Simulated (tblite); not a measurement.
# Two attempts at C3H5Sb (SMILES [SbH2][C]1=CC1)

Wanted: energy and gradient of C3H5Sb, GFN2-xTB (ALPB acetone).

The results are computed with tblite 0.8.0.

4 further runs of the same task are left out: 1 that didn't finish, 3 set aside as unsound or not needed.

## 1. Starting point

C3H5Sb has 9 atoms, charge 0, and is taken as a singlet. As SMILES, `[SbH2][C]1=CC1`. 

Bond lengths: Sb1–C2 2.079 Å, C2–C3 1.426 Å, C2–C4 1.376 Å, C3–C4 1.308 Å, Sb1–H5 1.777 Å, Sb1–H6 1.792 Å, C3–H7 1.136 Å, C4–H8 1.241 Å, C4–H9 1.158 Å. Some angles: Sb1–C2–C3 150.0°, Sb1–C2–C4 154.4°, C3–C2–C4 55.6°, C2–C3–C4 60.2°, C2–C4–C3 64.1°, C2–Sb1–H5 93.3°, C2–Sb1–H6 92.7°, C2–C3–H7 150.0°, C4–C3–H7 149.4°, C2–C4–H8 111.4°.

## 2. The input as first written

molecule.xyz

```xyz
9

Sb    -0.395300     2.021700    -0.731200
C      0.222900     0.202100     0.062500
C      1.222300    -0.804700     0.211300
C      0.073400    -0.934600     0.823200
H     -0.583300     1.360100    -2.369900
H     -2.114200     1.706600    -0.334900
H      2.281100    -1.174500     0.029800
H     -0.690563    -1.746868     0.278534
H      0.002600    -0.750000     1.963800
```

run.py

```python
import json
import numpy as np
from ase.io import read
from tblite.ase import TBLite
from ase.units import kcal, mol as mol_
from ase.units import Debye

system = read("molecule.xyz")
start = system.get_positions()

system.calc = TBLite(
    method="GFN2-xTB",
    charge=0,
    multiplicity=1,
    max_iterations=60,
    solvation=("alpb", "propanol"),
)
print(f"E: {system.get_potential_energy() / (kcal / mol_):.6f} kcal/mol")
print(f"Dipole: {np.linalg.norm(system.get_dipole_moment()) / Debye:.4f} D")
for a, q in zip(system, system.get_charges()):
    print(f"{a.symbol}{a.index + 1} {q:+.4f}")
print("Forces (eV/angstrom):")
for a, F in zip(system, system.get_forces()):
    print(f"{a.symbol:<2} {F[0]:11.6f} {F[1]:11.6f} {F[2]:11.6f}")
json.dump(dict(energy=system.get_potential_energy(), forces=system.get_forces().tolist(), dipole=system.get_dipole_moment().tolist(), charges=system.get_charges().tolist(),
               symbols=system.get_chemical_symbols(), start=start.tolist(), final=system.positions.tolist()), open("results.json", "w"))
```

On the command line:

```console
$ python run.py
```

Output:

```text
tblite.exceptions.TBLiteRuntimeError: No ALPB/GBSA parameters found for the method/solvent

The above exception was the direct cause of the following exception:

ase.calculators.calculator.InputError: No ALPB/GBSA parameters found for the method/solvent
```

It took 0.48 s on 1 thread of Arm Neoverse V2, shared host.

## 3. Reading the log

The program refused the input.

The log says `ase.calculators.calculator.InputError: No ALPB/GBSA parameters found for the method/solvent`. Cause: the input names a solvent that the program doesn't know. Among its listed settings the sound run differs in this, and the input shows the rest: solvent acetone in place of propanol.

## 4. Try two

start.xyz

```xyz
9

Sb    -0.395300     2.021700    -0.731200
C      0.222900     0.202100     0.062500
C      1.222300    -0.804700     0.211300
C      0.073400    -0.934600     0.823200
H     -0.583300     1.360100    -2.369900
H     -2.114200     1.706600    -0.334900
H      2.281100    -1.174500     0.029800
H     -0.690563    -1.746868     0.278534
H      0.002600    -0.750000     1.963800
```

calc.py

```python
# GFN2-xTB energy and gradient with ASE
import json
import numpy as np
from ase.io import read
from tblite.ase import TBLite
from ase.units import kJ, mol as mol_
from ase.units import Debye

molecule = read("start.xyz")
start = molecule.get_positions()

molecule.calc = TBLite(method="GFN2-xTB", solvation=("alpb", "acetone"))
print(f"E: {molecule.get_potential_energy() / (kJ / mol_):.6f} kJ/mol")
print(f"Dipole: {np.linalg.norm(molecule.get_dipole_moment()) / Debye:.4f} D")
for a, q in zip(molecule, molecule.get_charges()):
    print(f"{a.symbol}{a.index + 1} {q:+.4f}")
print("Forces (eV/angstrom):")
for a, F in zip(molecule, molecule.get_forces()):
    print(f"{a.symbol:<2} {F[0]:11.6f} {F[1]:11.6f} {F[2]:11.6f}")
json.dump(dict(energy=molecule.get_potential_energy(), forces=molecule.get_forces().tolist(), dipole=molecule.get_dipole_moment().tolist(), charges=molecule.get_charges().tolist(),
               symbols=molecule.get_chemical_symbols(), start=start.tolist(), final=molecule.positions.tolist()), open("results.json", "w"))
```

On the command line:

```console
$ python calc.py
```

Output:

```text
------------------------------------------------------------
  cycle        total energy    energy error   density error
------------------------------------------------------------
      1     -10.88272507663  -1.1032940E+01   3.0775608E-01
      2     -10.96426348107  -8.1538404E-02   1.4024865E-01
      3     -10.96528291630  -1.0194352E-03   1.1219552E-01
      4     -10.92499239436   4.0290522E-02   8.9420255E-02
      5     -10.98404995810  -5.9057564E-02   1.5585336E-02
      6     -10.98427954486  -2.2958676E-04   7.7197627E-03
      7     -10.98430124523  -2.1700374E-05   2.3782711E-03
      8     -10.98430126426  -1.9025673E-08   1.2224148E-03
      9     -10.98430178061  -5.1634903E-07   5.8785273E-04
     10     -10.98430200568  -2.2507050E-07   5.4556888E-05
     11     -10.98430200801  -2.3338078E-09   1.7754711E-05
------------------------------------------------------------

 total:                                   0.003 sec
E: -28839.280954 kJ/mol
Dipole: 2.1967 D
Sb1 +0.3128
C2 -0.0891
C3 -0.0426
C4 +0.0281
H5 -0.0840
H6 -0.0931
H7 +0.0577
H8 -0.0650
H9 -0.0247
Forces (eV/angstrom):
Sb   -0.485272    0.119112   -0.253127
C     5.255532    0.358669   -2.783828
C     5.888118    4.714308   -4.923417
C    -9.429180   -5.710100    6.240789
H    -0.041979    0.078875    0.501855
H     0.574889   -0.008183   -0.225437
H    -1.969779    0.760439    0.235221
H     0.778022    0.891462    2.229348
H    -0.570350   -1.204582   -1.021403
```

Run time: 0.48 s. Hardware: 1 thread of Arm Neoverse V2, shared host.

## 5. What came out

Level: GFN2-xTB (ALPB acetone).

| quantity | value |
| --- | --- |
| total energy | -10.98430 Eh |
| dipole moment | 2.20 D |
| largest force on an atom | 12.667 eV/Å |
